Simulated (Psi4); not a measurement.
**CAM-B3LYP/def2-SVPD (core potential) run of InNH3Cl (SMILES [NH2][InH][Cl])**

What is the vertical singlet–triplet gap of InNH3Cl at CAM-B3LYP/def2-SVPD (core potential)? 

The calculation is run with Psi4 1.11.

5 further runs of the same task are left out: 4 that didn't finish, 1 set aside as unsound or not needed.

### 1 The structure to begin with

The species is InNH3Cl (6 atoms), meant as a singlet with charge 0. As SMILES, `[NH2][InH][Cl]`. The shape is that of a PBE0-D4/def2-TZVP optimisation.

Bond lengths: N1–In2 1.995 Å, In2–Cl3 2.339 Å, N1–H4 1.007 Å, N1–H5 1.008 Å, In2–H6 1.693 Å. Angles: N1–In2–Cl3 109.2°, N1–In2–H6 131.5°, Cl3–In2–H6 119.1°, In2–N1–H4 121.6°, In2–N1–H5 118.5°, H4–N1–H5 111.0°.

### 2 Energy and gradient at CAM-B3LYP/def2-SVPD (core potential)

Input file clh3inn.json:

```json
{
 "schema_name": "qcschema_input",
 "schema_version": 1,
 "molecule": {
  "schema_name": "qcschema_molecule",
  "schema_version": 2,
  "symbols": ["N", "In", "Cl", "H", "H", "H"],
  "geometry": [-1.92903243, 0.35545748, -0.95261094, 1.49685206, 0.2808133, 0.6196412, 1.87234064, -3.34670497, 3.11653632, -2.30433204, 1.43883747, -2.47213972, -2.94457125, -1.25572301, -0.99550772, 3.8881115, 2.40637725, 0.59677551],
  "molecular_charge": 0,
  "molecular_multiplicity": 1,
  "fix_symmetry": "c1",
  "fix_com": true,
  "fix_orientation": true
 },
 "driver": "gradient",
 "model": {
  "method": "cam-b3lyp",
  "basis": "def2-SVPD"
 },
 "keywords": {
  "puream": true,
  "e_convergence": 1e-09,
  "d_convergence": 1e-08,
  "scf_type": "pk",
  "dft_radial_points": 99,
  "dft_spherical_points": 590,
  "scf_properties": ["WIBERG_LOWDIN_INDICES", "MAYER_INDICES", "LOWDIN_CHARGES"]
 }
}
```

On the command line:

```
$ psi4 --qcschema clh3inn.json -n 1 --memory 2200MB
```

stdout:

```text
[...]
    !!!  WARNING: ECP capability is in beta. Please check occupations closely.  !!!
[...]
  Running in c1 symmetry.
[...]
  Nuclear repulsion =  168.696243483527411
[...]
  Multiplicity = 1
[...]
  Nalpha       = 24
  Nbeta        = 24
[...]
    Number of basis functions: 103
[...]
   @RKS iter   1:  -706.38436253494933   -9.60593e-01   8.32764e-03 DIIS/ADIIS
[...]
   @RKS iter  12:  -706.72575607602494   -1.93268e-12   3.11701e-09 DIIS
[...]
    Orbital Energies [Eh]
    ---------------------
    Doubly Occupied:
       1A   -101.553956     2A    -14.395394     3A     -9.506173
       4A     -7.273157     5A     -7.268378     6A     -7.267668
       7A     -4.777794     8A     -3.187152     9A     -3.180648
      10A     -3.176732    11A     -0.926257    12A     -0.897796
      13A     -0.868063    14A     -0.866428    15A     -0.863253
      16A     -0.849117    17A     -0.828870    18A     -0.552726
      19A     -0.522302    20A     -0.423692    21A     -0.394519
      22A     -0.374799    23A     -0.362055    24A     -0.331797
[...]
  @RKS Final Energy:  -706.72575607602494
   => Energetics <=
    Nuclear Repulsion Energy =            168.6962434835274109
    One-Electron Energy =               -1382.6568090417342773
    Two-Electron Energy =                 546.7019336932364695
    DFT Exchange-Correlation Energy =     -39.4671242110546530
    Empirical Dispersion Energy =           0.0000000000000000
    VV10 Nonlocal Energy =                  0.0000000000000000
    Total Energy =                       -706.7257560760249362
[...]
 Multipole Moments:
 ------------------------------------------------------------------------------------
     Multipole            Electronic (a.u.)      Nuclear  (a.u.)        Total (a.u.)
 ------------------------------------------------------------------------------------
 L = 1.  Multiply by 2.5417464519 to convert [e a0] to [Debye]
 Dipole X            :        -48.4989893           48.3996653           -0.0993240
 Dipole Y            :         46.7595743          -45.9192111            0.8403632
 Dipole Z            :        -57.3907647           56.4544341           -0.9363306
 Magnitude           :                                                    1.2620581
[...]
  -Total Gradient:
     Atom            X                  Y                   Z
    ------   -----------------  -----------------  -----------------
       1        0.000327762656     0.000673126915     0.002295205018
       2       -0.005043293203    -0.008450459988     0.001172493938
       3       -0.001143641198     0.008070178577    -0.005534985718
       4        0.002191921967    -0.003391078251     0.002625223097
       5        0.003800871477     0.002997713169    -0.000710740620
       6       -0.000146253160     0.000109788244     0.000165393069
[...]
```

The result, in JSON:

```text
{
 "driver": "gradient",
 "model": {
  "method": "cam-b3lyp",
  "basis": "def2-SVPD"
 },
 "success": true,
 "return_result": [0.0003277626561039304, 0.0006731269153373437, 0.0022952050184353034, -0.005043293203234268, -0.008450459988084516, 0.0011724939381958259, -0.0011436411984837285, 0.008070178577118642, -0.005534985718417658, 0.0021919219668677242, -0.0033910782514199878, 0.00262522309697491, 0.0038008714771480545, 0.0029977131685339498, -0.0007107406200671171, -0.00014625316025221324, 0.00010978824447567537, 0.00016539306940039017],
 "properties": {
  "calcinfo_nbasis": 103,
  "calcinfo_nmo": 103,
  "calcinfo_nalpha": 24,
  "calcinfo_nbeta": 24,
  "calcinfo_natom": 6,
  "nuclear_repulsion_energy": 168.6962434835274,
  "return_energy": -706.7257560760249,
  "return_gradient": [0.0003277626561039304, 0.0006731269153373437, 0.0022952050184353034, -0.005043293203234268, -0.008450459988084516, 0.0011724939381958259, -0.0011436411984837285, 0.008070178577118642, -0.005534985718417658, 0.0021919219668677242, -0.0033910782514199878, 0.00262522309697491, 0.0038008714771480545, 0.0029977131685339498, -0.0007107406200671171, -0.00014625316025221324, 0.00010978824447567537, 0.00016539306940039017],
  "scf_one_electron_energy": -1382.6568090417343,
  "scf_two_electron_energy": 546.7019336932365,
  "scf_xc_energy": -39.46712421105465,
  "scf_dipole_moment": [-0.09932396030869484, 0.8403632182028744, -0.936330591572812],
  "scf_total_energy": -706.7257560760249,
  "scf_total_gradient": [0.0003277626561039304, 0.0006731269153373437, 0.0022952050184353034, -0.005043293203234268, -0.008450459988084516, 0.0011724939381958259, -0.0011436411984837285, 0.008070178577118642, -0.005534985718417658, 0.0021919219668677242, -0.0033910782514199878, 0.00262522309697491, 0.0038008714771480545, 0.0029977131685339498, -0.0007107406200671171, -0.00014625316025221324, 0.00010978824447567537, 0.00016539306940039017],
  "scf_iterations": 12
 }
}
```

Run time: 40 s. Hardware: 1 thread of AMD EPYC 7R43 (Zen 3), shared host; peak memory 0.96 GiB.

### 3 The triplet: a single-point energy at UCAM-B3LYP/def2-SVPD (core potential)

Input file calc.inp:

```
memory 2.2 GB

molecule {
  0 3
  N
  In 1 r2
  Cl 2 r3 1 a3
  H 1 r4 2 a4 3 d4
  H 1 r5 4 a5 2 d5
  H 2 r6 1 a6 4 d6

  r2 = 1.995092
  r3 = 2.338841
  a3 = 109.21054
  r4 = 1.007319
  a4 = 121.55473
  d4 = -161.39576
  r5 = 1.008088
  a5 = 110.99422
  d5 = -146.64709
  r6 = 1.693091
  a6 = 131.52947
  d6 = 23.85832
  symmetry c1
  no_reorient
  no_com
}

set {
  basis def2-SVPD
  reference uks
  puream true
  e_convergence 1e-09
  d_convergence 1e-08
  scf_type pk
  dft_radial_points 99
  dft_spherical_points 590
  maxiter 100
}

E, wfn = energy("cam-b3lyp", return_wfn=True)
oeprop(wfn, "MAYER_INDICES", "LOWDIN_CHARGES", "QUADRUPOLE")
```

On the command line:

```
$ psi4 -n 1 calc.inp calc.out
```

calc.out:

```text
[...]
    !!!  WARNING: ECP capability is in beta. Please check occupations closely.  !!!
[...]
  Running in c1 symmetry.
[...]
  Nuclear repulsion =  168.696253894361064
[...]
  Multiplicity = 3
[...]
  Nalpha       = 25
  Nbeta        = 23
[...]
    Number of basis functions: 103
[...]
   @UKS iter   1:  -706.06745112339229   -5.94425e-01   8.96309e-03 DIIS/ADIIS
[...]
   @UKS iter  27:  -706.54884393228497   -3.84262e-11   7.99717e-09 DIIS
[...]
   @S^2 Observed:                2.005195765E+00
[...]
    Orbital Energies [Eh]
    ---------------------
    Alpha Occupied:
       1A   -101.542254     2A    -14.550666     3A     -9.494603
       4A     -7.261459     5A     -7.257076     6A     -7.256296
       7A     -4.761284     8A     -3.166586     9A     -3.165673
      10A     -3.162051    11A     -1.064815    12A     -0.884742
      13A     -0.856102    14A     -0.854426    15A     -0.850318
      16A     -0.844823    17A     -0.820383    18A     -0.679248
      19A     -0.592373    20A     -0.526876    21A     -0.448045
      22A     -0.384899    23A     -0.363269    24A     -0.355041
      25A     -0.155018
    Alpha Virtual:
[...]
  @UKS Final Energy:  -706.54884393228497
   => Energetics <=
    Nuclear Repulsion Energy =            168.6962538943610639
    One-Electron Energy =               -1381.8986979101703128
    Two-Electron Energy =                 546.0922217213204704
    DFT Exchange-Correlation Energy =     -39.4386216377961674
    Empirical Dispersion Energy =           0.0000000000000000
    VV10 Nonlocal Energy =                  0.0000000000000000
    Total Energy =                       -706.5488439322849672
[...]
 Multipole Moments:
 ------------------------------------------------------------------------------------
     Multipole            Electronic (a.u.)      Nuclear  (a.u.)        Total (a.u.)
 ------------------------------------------------------------------------------------
 L = 1.  Multiply by 2.5417464519 to convert [e a0] to [Debye]
 Dipole X            :         -1.3235991            0.5619630           -0.7616361
 Dipole Y            :         28.2297148          -27.3284358            0.9012790
 Dipole Z            :          4.0643062           -6.3118145           -2.2475084
 Magnitude           :                                                    2.5384419
 L = 2.  Multiply by 1.3450342976 to convert [e a0^2] to [Debye ang]
 Quadrupole XX       :        -36.1007162            0.5526544          -35.5480618
 Quadrupole XY       :         -1.4341396            0.2948600           -1.1392796
[...]
```

It took 75 s on 1 thread of AMD EPYC 7R43 (Zen 3), shared host; peak memory 0.96 GiB.

### 4 Outcome

At CAM-B3LYP/def2-SVPD (core potential):

| quantity | value |
| --- | --- |
| singlet: total energy | -706.72576 Eh |
| singlet: dipole moment | 3.21 D |
| singlet: HOMO energy | -9.03 eV |
| singlet: LUMO energy | -0.50 eV |
| singlet: HOMO–LUMO gap | 8.52 eV |
| singlet: largest force on an atom | 0.510 eV/Å |
| triplet: total energy | -706.54884 Eh |
| triplet: dipole moment | 6.45 D |
| triplet: HOMO energy (highest over α and β) | -4.22 eV |
| triplet: ⟨S²⟩ | 2.005 |
| vertical energy of the triplet above the singlet | 4.814 eV |

What this shows: At this shape the triplet lies 4.81 eV (111 kcal/mol) above the singlet. The largest force (singlet) is 0.51 eV/Å: the shape isn't a stationary point for this species at this level.
